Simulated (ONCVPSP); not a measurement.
# Lutetium: generating and testing an ONCV potential

Do these settings give a usable potential? It is generated, then checked for transferability, scattering, ghosts and hardness.

Program: ONCVPSP 4.0.1. Reference atom: PBE, scalar-relativistic, spherical and spin-unpolarised. All values are calculated.

### 1 The design

The settings as typed:

* element: lutetium (Lu, Z = 71)
* type: optimised norm-conserving Vanderbilt (ONCV)
* frozen core: [Kr] 4d10
* valence charge: 25
* reference configuration: 4f14 5s2 5p6 5d1 6s2
* partial waves: 5s+6s: rc 1.90 bohr, ncon 3, nbas 7, qcut 7.3 1/bohr, 2 projectors; 5p: rc 1.70 bohr, ncon 4, nbas 7, qcut 9.6 1/bohr, 3 projectors, debl 2.7 Ha; 5d: rc 3.45 bohr, ncon 4, nbas 8, qcut 5.5 1/bohr, 2 projectors, debl 3.5 Ha; 4f: rc 1.20 bohr, ncon 4, nbas 8, qcut 14.4 1/bohr, 3 projectors, debl 1.7 Ha
* local potential: polynomial inside 0.75 bohr (lpopt 5, dvloc0 6 Ha)
* core correction: polynomial model core, fcfact 0.55

An earlier all-electron run gives the scale for the radii.

All-electron outer shells of the reference configuration (PBE, scalar-relativistic, ld1.x):

| shell | level (eV) | outermost node (bohr) | outermost maximum (bohr) |
| --- | --- | --- | --- |
| 4d | -191.92 | 0.23 | 0.48 |
| 5s | -61.06 | 0.57 | 1.04 |
| 5p | -31.66 | 0.61 | 1.19 |
| 4f | -9.62 | – | 0.47 |
| 6s | -4.66 | 1.41 | 3.08 |
| 5d | -1.75 | 0.68 | 1.84 |
| 6p | -1.34 | 1.73 | 4.26 |

### 2 The generation run

Lu.dat reads:

```
# ATOM AND REFERENCE CONFIGURATION
# atsym  z   nc   nv     iexc    psfile
  Lu 71.00    9    5        4      upf
#
#   n    l    f
    1    0    2.00
    2    0    2.00
    2    1    6.00
    3    0    2.00
    3    1    6.00
    3    2   10.00
    4    0    2.00
    4    1    6.00
    4    2   10.00
    4    3   14.00
    5    0    2.00
    5    1    6.00
    5    2    1.00
    6    0    2.00
#
# PSEUDOPOTENTIAL AND OPTIMIZATION
# lmax
    3
#
#   l,   rc,      ep,       ncon, nbas, qcut
    0    1.90    0.00    3    7    7.30
    1    1.70    0.00    4    7    9.60
    2    3.45    0.00    4    8    5.50
    3    1.20    0.00    4    8   14.40
#
# LOCAL POTENTIAL
# lloc, lpopt,  rc(5),   dvloc0
    4    5    0.75    6.00
#
# VANDERBILT-KLEINMAN-BYLANDER PROJECTORs
# l, nproj, debl
    0    2    2.40
    1    3    2.70
    2    2    3.50
    3    3    1.70
#
# MODEL CORE CHARGE
# icmod, fcfact, rcfact
    1    0.55    0.00
#
# LOG DERIVATIVE ANALYSIS
# epsh1, epsh2, depsh
   -4.00    5.00    0.02
#
# OUTPUT GRID
# rlmax, drl
    6.00    0.01
#
# TEST CONFIGURATIONS
# ncnf
    4
# nvcnf
#   n    l    f
    5
    4    3   14.00
    5    0    2.00
    5    1    6.00
    5    2    1.00
    6    0    1.00
#
    5
    4    3   14.00
    5    0    2.00
    5    1    6.00
    5    2    1.00
    6    0    0.00
#
    5
    4    3   14.00
    5    0    2.00
    5    1    6.00
    5    2    0.00
    6    0    0.00
#
    5
    4    3   14.00
    5    0    2.00
    5    1    6.00
    5    2    0.00
    6    0    2.00
#
```

Launch:

```sh
$ oncvpsp.x < Lu.dat > Lu.out
```

What the program wrote to Lu.out (without the consistency checks and plot data):

```text
ONCVPSP  (Optimized Norm-Conservinng Vanderbilt PSeudopotential)
scalar-relativistic version 4.0.1

#   n    l    f        energy (Ha)
    1    0    2.00    -2.3242682E+03
    2    0    2.00    -3.9564222E+02
    2    1    6.00    -3.4802735E+02
    3    0    2.00    -8.9661796E+01
    3    1    6.00    -7.5375776E+01
    3    2   10.00    -5.8237787E+01
    4    0    2.00    -1.7849423E+01
    4    1    6.00    -1.3162819E+01
    4    2   10.00    -7.0527453E+00
    4    3   14.00    -3.5366993E-01
    5    0    2.00    -2.2438844E+00
    5    1    6.00    -1.1635432E+00
    5    2    1.00    -6.4294425E-02
    6    0    2.00    -1.7122821E-01

Reference configufation results
  iterations    40
  all-electron total energy (Ha)   -1.45633443D+04

Begin loop to  construct optimized pseudo wave functions
and semi-local pseudopoentials for all angular momenta

Calculating optimized projector #   1

 for l=   0

    Fraction of norm inside rc  0.952123
    Optimizing pswf for qcut=   7.30 a_B^-1,  ecut=  26.62 Ha
    Residual kinetic energy error=  2.61D-07 Ha

    Energy error per electron        Cutoff
         Ha          eV             Ha
         0.01000     0.27211       12.66
         0.00100     0.02721       16.81
         0.00010     0.00272       20.08
         0.00001     0.00027       22.56

Calculating optimized projector #   2

 for l=   0

    Fraction of norm inside rc  0.055498
    Optimizing pswf for qcut=   7.30 a_B^-1,  ecut=  26.62 Ha
    Residual kinetic energy error=  1.02D-07 Ha

    Energy error per electron        Cutoff
         Ha          eV             Ha
         0.01000     0.27211        8.69
         0.00100     0.02721       14.65
         0.00010     0.00272       18.73
         0.00001     0.00027       21.76

   Wellstate for l =  1  n =  7
     eigenvalue =   1.5365
     asymptotic potential =   2.0365
     half-point radius =  3.8907

   Wellstate for l =  1  n =  8
     eigenvalue =   4.2365
     asymptotic potential =   4.7365
     half-point radius =  3.4000

Calculating optimized projector #   1

 for l=   1

    Fraction of norm inside rc  0.764195
    Optimizing pswf for qcut=   9.60 a_B^-1,  ecut=  46.11 Ha
    Residual kinetic energy error=  7.35D-08 Ha

    Energy error per electron        Cutoff
         Ha          eV             Ha
         0.01000     0.27211       18.47
         0.00100     0.02721       25.85
         0.00010     0.00272       31.53
         0.00001     0.00027       36.23

Calculating optimized projector #   2

 for l=   1

    Fraction of norm inside rc  0.073442
    Optimizing pswf for qcut=   9.60 a_B^-1,  ecut=  46.11 Ha
    Residual kinetic energy error=  4.36D-08 Ha

    Energy error per electron        Cutoff
         Ha          eV             Ha
         0.01000     0.27211       16.55
         0.00100     0.02721       25.48
         0.00010     0.00272       31.90
         0.00001     0.00027       36.89

Calculating optimized projector #   3

 for l=   1

    Fraction of norm inside rc  0.087557
    Optimizing pswf for qcut=   9.60 a_B^-1,  ecut=  46.11 Ha
    Residual kinetic energy error=  1.87D-07 Ha

    Energy error per electron        Cutoff
         Ha          eV             Ha
         0.01000     0.27211       21.19
         0.00100     0.02721       29.17
         0.00010     0.00272       35.20
         0.00001     0.00027       39.98

   Wellstate for l =  2  n =  9
     eigenvalue =   3.4357
     asymptotic potential =   3.9357
     half-point radius =  5.4292

Calculating optimized projector #   1

 for l=   2

    Fraction of norm inside rc  0.713113
    Optimizing pswf for qcut=   5.50 a_B^-1,  ecut=  15.11 Ha
    Residual kinetic energy error=  1.13D-09 Ha

    Energy error per electron        Cutoff
         Ha          eV             Ha
         0.01000     0.27211        5.98
         0.00100     0.02721        8.03
         0.00010     0.00272        9.72
         0.00001     0.00027       11.09

Calculating optimized projector #   2

 for l=   2

    Fraction of norm inside rc  0.238164
    Optimizing pswf for qcut=   5.50 a_B^-1,  ecut=  15.11 Ha
    Residual kinetic energy error=  3.95D-07 Ha

    Energy error per electron        Cutoff
         Ha          eV             Ha
         0.01000     0.27211        9.95
         0.00100     0.02721       11.60
         0.00010     0.00272       12.88
         0.00001     0.00027       13.79

   Wellstate for l =  3  n =  5
     eigenvalue =   1.3463
     asymptotic potential =   1.8463
     half-point radius =  2.8756

   Wellstate for l =  3  n =  6
     eigenvalue =   3.0463
     asymptotic potential =   3.5463
     half-point radius =  2.9592

Calculating optimized projector #   1

 for l=   3

    Fraction of norm inside rc  0.887559
    Optimizing pswf for qcut=  14.39 a_B^-1,  ecut= 103.50 Ha
    Residual kinetic energy error=  2.49D-05 Ha

    Energy error per electron        Cutoff
         Ha          eV             Ha
         0.01000     0.27211       80.59
         0.00100     0.02721       90.55
         0.00010     0.00272       97.98
         0.00001     0.00027      161.97

Calculating optimized projector #   2

 for l=   3

    Fraction of norm inside rc  0.061678
    Optimizing pswf for qcut=  14.39 a_B^-1,  ecut= 103.50 Ha
    Residual kinetic energy error=  1.83D-05 Ha

    Energy error per electron        Cutoff
         Ha          eV             Ha
         0.01000     0.27211       74.44
         0.00100     0.02721       87.38
         0.00010     0.00272       96.91
         0.00001     0.00027      114.45

Calculating optimized projector #   3

 for l=   3

    Fraction of norm inside rc  0.069350
    Optimizing pswf for qcut=  14.39 a_B^-1,  ecut= 103.50 Ha
    Residual kinetic energy error=  6.86D-05 Ha

    Energy error per electron        Cutoff
         Ha          eV             Ha
         0.01000     0.27211       79.03
         0.00100     0.02721       92.01
         0.00010     0.00272      101.98
         0.00001     0.00027      133.81

Construct Vanderbilt / Kleinmman-Bylander projectors

B matrix Hermiticity error, ll=   0
   1   2    2.0962E-04

  Orthonormal projector coefficients  2.0827E+01  1.4181E+00

B matrix Hermiticity error, ll=   1
   1   2   -3.2619E-04
   1   3    6.0705E-04
   2   3    1.7384E-04

  Orthonormal projector coefficients  2.2154E+01  3.2602E+00  2.8183E-01

B matrix Hermiticity error, ll=   2
   1   2   -1.5321E-04

  Orthonormal projector coefficients  7.1209E+00 -9.2036E-01

B matrix Hermiticity error, ll=   3
   1   2    4.3303E-04
   1   3   -7.6594E-04
   2   3    1.3860E-04

  Orthonormal projector coefficients -3.7410E+01 -1.4295E+01 -5.0072E+00

Model core correction analysis
  based on d2Exc/dn_idn_j

d2excae - all-electron derivatives

   -2.129007D-02   -1.184416D-02   -8.621437D-03   -2.290052D-03
   -9.589874D-04
   -1.184395D-02   -2.695358D-02   -2.347907D-02   -6.913313D-03
   -1.473945D-03
   -8.621076D-03   -2.347913D-02   -2.416854D-02   -1.051811D-02
   -2.700935D-03
   -2.301989D-03   -6.922293D-03   -1.059542D-02   -1.383928D-02
   -1.074316D-02
   -9.837916D-04   -1.490818D-03   -2.852012D-03   -1.123854D-02
   -1.342237D-02

d2excps - pseudofunction derivatives with no core correction

   -3.763675D-02   -1.830465D-02   -1.093204D-02   -2.168633D-03
   -1.454370D-03
   -1.830462D-02   -2.475392D-02   -2.294300D-02   -6.504096D-03
   -1.370350D-03
   -1.093170D-02   -2.294298D-02   -2.486424D-02   -1.054359D-02
   -2.663946D-03
   -2.180555D-03   -6.513026D-03   -1.062087D-02   -1.457023D-02
   -1.088881D-02
   -1.479170D-03   -1.387232D-03   -2.814994D-03   -1.138426D-02
   -1.340167D-02

rms 2nd derivative error    3.840443E-03

Polynomial model core charge

d2excps - pseudofunction derivatives with core correction

   -2.416750D-02   -1.411326D-02   -9.594795D-03   -2.094863D-03
   -1.107388D-03
   -1.411313D-02   -2.255044D-02   -2.165051D-02   -6.398492D-03
   -1.222773D-03
   -9.594452D-03   -2.165046D-02   -2.399403D-02   -1.045920D-02
   -2.587735D-03
   -2.106787D-03   -6.407415D-03   -1.053647D-02   -1.455123D-02
   -1.088026D-02
   -1.132177D-03   -1.239632D-03   -2.738782D-03   -1.137571D-02
   -1.338808D-02

rms 2nd derivative error    1.384674E-03

Pseudoatom total energy -261.568132

Diagnostic tests using Vanderbilt-Kleinman-Bylander pseudopotentials
  1 or more projectors used as specified by nproj input data

   l    rcore       rmatch      e in        delta e   norm test  slope test

   0   1.9058527   1.9637186  -2.2438844   0.0000023   1.0001830   1.0001746
   0   1.9058527   1.9637186  -0.1712282   0.0000030   1.0000369   1.0000229

   1   1.7010916   1.7527405  -1.1635432  -0.0000022   1.0001352   1.0001522
   1   1.7010916   1.7527405   1.5364568   0.0000291   1.0003717   1.0003717
   1   1.7010916   1.7527405   4.2364568   0.0001260   1.0004363   1.0004363

   2   3.4664697   3.5717193  -0.0642944  -0.0000001   1.0000197   1.0000206
   2   3.4664697   3.5717193   3.4357056   0.0000364   0.9999215   0.9999215

   3   1.2023885   1.2388957  -0.3536699  -0.0000132   1.0004132   1.0004058
   3   1.2023885   1.2388957   1.3463301   0.0000418   1.0006246   1.0006246
   3   1.2023885   1.2388957   3.0463301   0.0001462   1.0005769   1.0005769

 Testing for bound ghosts
   n   l    E NL Schr. Eq   E Basis Diag.   E Cutoff

       0                      -10.970847     52.45  WARNING - GHOST(-)
   1   0       -2.243882       -2.243821     52.45
   2   0       -0.171225       -0.127242     52.45

   2   1       -1.163545       -1.163456    104.70

   3   2       -0.064295       -0.063712     28.66

   4   3       -0.353683       -0.352467    341.79

 Testing for highly-localized positive-energy ghosts
       l    <radius>/rc     E Basis Diag.   E Cutoff

       1        0.218697        7.919669    104.70  WARNING - GHOST(+)

       2        0.264344        4.289302     28.66  WARNING - GHOST(+)

Test configuration 0

   n   l     f        eae           eps        diff
   1   0  2.0000-2324.26820613
   2   0  2.0000 -395.64221708
   2   1  6.0000 -348.02734846
   3   0  2.0000  -89.66179606
   3   1  6.0000  -75.37577554
   3   2 10.0000  -58.23778677
   4   0  2.0000  -17.84942303
   4   1  6.0000  -13.16281919
   4   2 10.0000   -7.05274527
   4   3 14.0000   -0.35366993   -0.35368309   -1.32D-05
   5   0  2.0000   -2.24388440   -2.24388206    2.34D-06
   5   1  6.0000   -1.16354316   -1.16354535   -2.19D-06
   5   2  1.0000   -0.06429442   -0.06429454   -1.17D-07
   6   0  2.0000   -0.17122821   -0.17122523    2.98D-06

    Total energies and differences
      AE_ref= -1.45633443D+04  AE_tst= -1.45633443D+04  dif=  0.00D+00
      PS_ref= -2.61568132D+02  PS_tst= -2.61568132D+02  dif= -1.31D-12
      PSP excitation error=  1.31D-12

Test configuration 1

   n   l     f        eae           eps        diff
   1   0  2.0000-2324.51635311
   2   0  2.0000 -395.88900639
   2   1  6.0000 -348.27421229
   3   0  2.0000  -89.90819034
   3   1  6.0000  -75.62217856
   3   2 10.0000  -58.48417305
   4   0  2.0000  -18.09594391
   4   1  6.0000  -13.40936529
   4   2 10.0000   -7.29926503
   4   3 14.0000   -0.60010037   -0.60158819   -1.49D-03
   5   0  2.0000   -2.49061525   -2.49132796   -7.13D-04
   5   1  6.0000   -1.41031480   -1.41066395   -3.49D-04
   5   2  1.0000   -0.28920603   -0.28932155   -1.16D-04
   6   0  1.0000   -0.37522948   -0.37528641   -5.69D-05

    Total energies and differences
      AE_ref= -1.45633443D+04  AE_tst= -1.45630736D+04  dif=  2.71D-01
      PS_ref= -2.61568132D+02  PS_tst= -2.61297343D+02  dif=  2.71D-01
      PSP excitation error= -7.93D-05

Test configuration 2

   n   l     f        eae           eps        diff
   1   0  2.0000-2324.81237825
   2   0  2.0000 -396.18303970
   2   1  6.0000 -348.56837581
   3   0  2.0000  -90.20111884
   3   1  6.0000  -75.91512588
   3   2 10.0000  -58.77716856
   4   0  2.0000  -18.38923957
   4   1  6.0000  -13.70277486
   4   2 10.0000   -7.59274822
   4   3 14.0000   -0.89339711   -0.89690900   -3.51D-03
   5   0  2.0000   -2.78461510   -2.78612380   -1.51D-03
   5   1  6.0000   -1.70270275   -1.70350983   -8.07D-04
   5   2  1.0000   -0.55354634   -0.55367629   -1.30D-04

    Total energies and differences
      AE_ref= -1.45633443D+04  AE_tst= -1.45625856D+04  dif=  7.59D-01
      PS_ref= -2.61568132D+02  PS_tst= -2.60809013D+02  dif=  7.59D-01
      PSP excitation error= -4.16D-04

Test configuration 3

psatom: WARNING lschvkbb convergence error n,l,iter=   3   2   3
ea(ii),et,emin,emax -6.429454E-02 -7.072400E-02 -7.072400E-02 -7.072400E-02
run_config: WARNING for fully non-local PS atom, stg. 1
 WARNING no output for configuration 4

Test configuration 4

   n   l     f        eae           eps        diff
   1   0  2.0000-2324.59163592
   2   0  2.0000 -395.96757895
   2   1  6.0000 -348.35273114
   3   0  2.0000  -89.98502740
   3   1  6.0000  -75.69902768
   3   2 10.0000  -58.56143012
   4   0  2.0000  -18.17337025
   4   1  6.0000  -13.48713537
   4   2 10.0000   -7.37768857
   4   3 14.0000   -0.67888439   -0.67441724    4.47D-03
   5   0  2.0000   -2.57138243   -2.56765133    3.73D-03
   5   1  6.0000   -1.48522981   -1.48316480    2.07D-03
   6   0  2.0000   -0.40610512   -0.40587946    2.26D-04

    Total energies and differences
      AE_ref= -1.45633443D+04  AE_tst= -1.45631511D+04  dif=  1.93D-01
      PS_ref= -2.61568132D+02  PS_tst= -2.61375525D+02  dif=  1.93D-01
      PSP excitation error=  5.80D-04
```

It took 6.9 s on 1 thread of Intel Xeon Platinum 8488C, shared host.

All-electron and pseudo partial waves u(r) = r·R(r), from the program's wave files:

```tsv
r (bohr)	4f AE	4f PS
0.173	0.4497	0.0502
0.345	1.0832	0.5076
0.518	1.1809	1.2134
0.690	1.0324	1.3540
0.862	0.8425	0.9864
1.035	0.6720	0.6834
1.208	0.5333	0.5330
1.380	0.4241	0.4239
1.553	0.3380	0.3378
1.725	0.2710	0.2708
1.898	0.2181	0.2180
2.070	0.1767	0.1767
2.242	0.1440	0.1440
2.415	0.1178	0.1178
2.588	0.0969	0.0969
2.760	0.0802	0.0802
2.932	0.0667	0.0666
3.105	0.0556	0.0555
3.278	0.0465	0.0465
3.450	0.0390	0.0390
3.623	0.0328	0.0328
3.795	0.0277	0.0276
3.968	0.0233	0.0233
4.140	0.0197	0.0197
4.312	0.0167	0.0167
4.485	0.0142	0.0141
```

Densities times 4π (e/bohr³); a dash where the program caps the true core:

```tsv
r (bohr)	pseudo valence	true core	model core
0.173	3.065	–	380.7
0.518	81.15	159.8	147.7
0.862	25.5	9.744	9.744
1.208	7.998	0.4297	0.4297
1.553	2.933	0.02046	0.02046
1.898	1.044	0.001053	0.001053
2.242	0.4298	5.795e-05	5.795e-05
2.588	0.22	3.242e-06	3.242e-06
2.932	0.1358	2e-07	2e-07
3.278	0.09151	0	0
3.623	0.06331	0	0
3.968	0.04369	0	0
4.312	0.02986	0	0
```

### 3 Transferability, from the output's test configurations

1 test gave no usable energy difference (4f14 5s2 5p6 5d0 6s0).

The tests as a table, with energies relative to 4f14 5s2 5p6 5d1 6s2.

| valence configuration | charge | ΔE all-electron (eV) | error AE − PS (meV) |
| --- | --- | --- | --- |
| 4f14 5s2 5p6 5d1 6s1 | +1 | 7.366 | -2.2 |
| 4f14 5s2 5p6 5d1 6s0 | +2 | 20.645 | -11 |
| 4f14 5s2 5p6 5d0 6s2 | +1 | 5.257 | +16 |

### 4 Scattering by logarithmic derivatives

Taken from the files of the generation run. The phase is arctan(r·R′/R) of the radial function R, unwrapped, with energies in Ha. A pole is an energy at which the radial function vanishes at the test radius. The pseudo phase is shifted by a multiple of π to meet the all-electron one at the reference energy. Levels narrower than the energy grid can be missing from the poles. The last column is the largest difference on the grid between −0.5 and +0.5 Ha.

| channel | radius (bohr) | reference (Ha) | poles AE | poles PS | window around the reference with phases within 0.05 rad (Ha) | largest difference near zero (rad) |
| --- | --- | --- | --- | --- | --- | --- |
| s | 1.93 | -0.17 | -1.93 | -1.94, 4.89 | the whole range | 0.000 |
| p | 1.72 | -1.16 | -0.01 | -0.01 | the whole range | 0.000 |
| d | 3.51 | -0.06 | 0.09, 1.72, 4.45 | 0.10, 1.74, 4.22, 4.59 | below 0.6 | 0.007 |
| f | 1.22 | -0.35 | 0.24 | 0.24 | the whole range | 0.000 |

Phases (rad) along the scan:

```tsv
E (Ha)	d AE	d PS	p AE	p PS
-3.98	1.458	1.458	1.212	1.212
-3.50	1.450	1.450	1.146	1.146
-3.02	1.439	1.439	1.034	1.034
-2.54	1.425	1.425	0.803	0.803
-2.06	1.406	1.406	0.201	0.201
-1.58	1.377	1.377	-0.777	-0.777
-1.10	1.327	1.327	-1.247	-1.247
-0.62	1.203	1.204	-1.441	-1.441
-0.14	-0.454	-0.453	-1.549	-1.549
0.34	-1.904	-1.897	-1.625	-1.625
0.82	-4.145	-4.113	-1.690	-1.690
1.30	-4.602	-4.595	-1.756	-1.756
1.78	-4.726	-4.722	-1.837	-1.837
2.26	-4.847	-4.842	-1.951	-1.951
2.74	-5.451	-5.426	-2.150	-2.150
3.22	-7.596	-7.596	-2.570	-2.570
3.70	-7.765	-7.765	-3.364	-3.364
4.18	-7.828	-7.838	-3.985	-3.985
4.66	-7.873	-11.002	-4.266	-4.266
```

### 5 Convergence and ghost test

From the same output: the cutoffs (Ha) at which the residual kinetic energy of the hardest occupied pseudo-wave falls to 1 and 0.1 mHa per electron are 91 Ha and 98 Ha.

The program's own ghost test: GHOST(-) flagged for s at -298.5 eV; GHOST(+) flagged for p at 215.5 eV, d at 116.7 eV.

Cutoff (Ha) at which the first wave of each channel reaches a given error (Ha per electron):

```tsv
error	s	p	d	f
1.0e-02	12.7	18.5	6.0	80.6
3.2e-03	14.9	22.4	7.0	86.1
1.0e-03	16.8	25.8	8.0	90.5
3.2e-04	18.6	28.8	8.9	94.3
1.0e-04	20.1	31.5	9.7	98.0
3.2e-05	21.4	33.9	10.5	103.1
1.0e-05	22.6	36.2	11.1	162.0
```

### 6 What came out

| quantity | value |
| --- | --- |
| cutoffs for 1 and 0.1 mHa per electron, occupied waves | 91 Ha and 98 Ha |
| bound ghosts | s at -298.53 eV |
| GHOST(+) flags | p at 216 eV, d at 117 eV |
| largest test error (AE − PS) | +16 meV, for 4f14 5s2 5p6 5d0 6s2 (1 test unsolved) |
| largest phase difference near zero energy, channels read | 0.007 rad |
| rms error of d²Exc/dn², without and with the model core | 3.84 and 1.38 mHa |

A bound ghost (s) makes it unfit for use: electrons can fall into a state that the atom doesn't have. The worst unpolarised test, 4f14 5s2 5p6 5d0 6s2, is off by 16 meV on 5.3 eV; by total energies transferability rates as good where solved. Atomic tests can pass in spite of a ghost, since they solve only for the levels asked. Of the tests 1 gave no usable energy difference, which is a warning in itself. The potential is very hard: the looser tolerance needs 91 Ha. At the looser tolerance the 4f wave is the slowest; 5p needs 26 Ha. Near zero energy the phases of the channels with partial waves agree within 0.007 rad. The program also flags highly localised states, GHOST(+) (p, d). All of this concerns the isolated atom, not yet a solid.
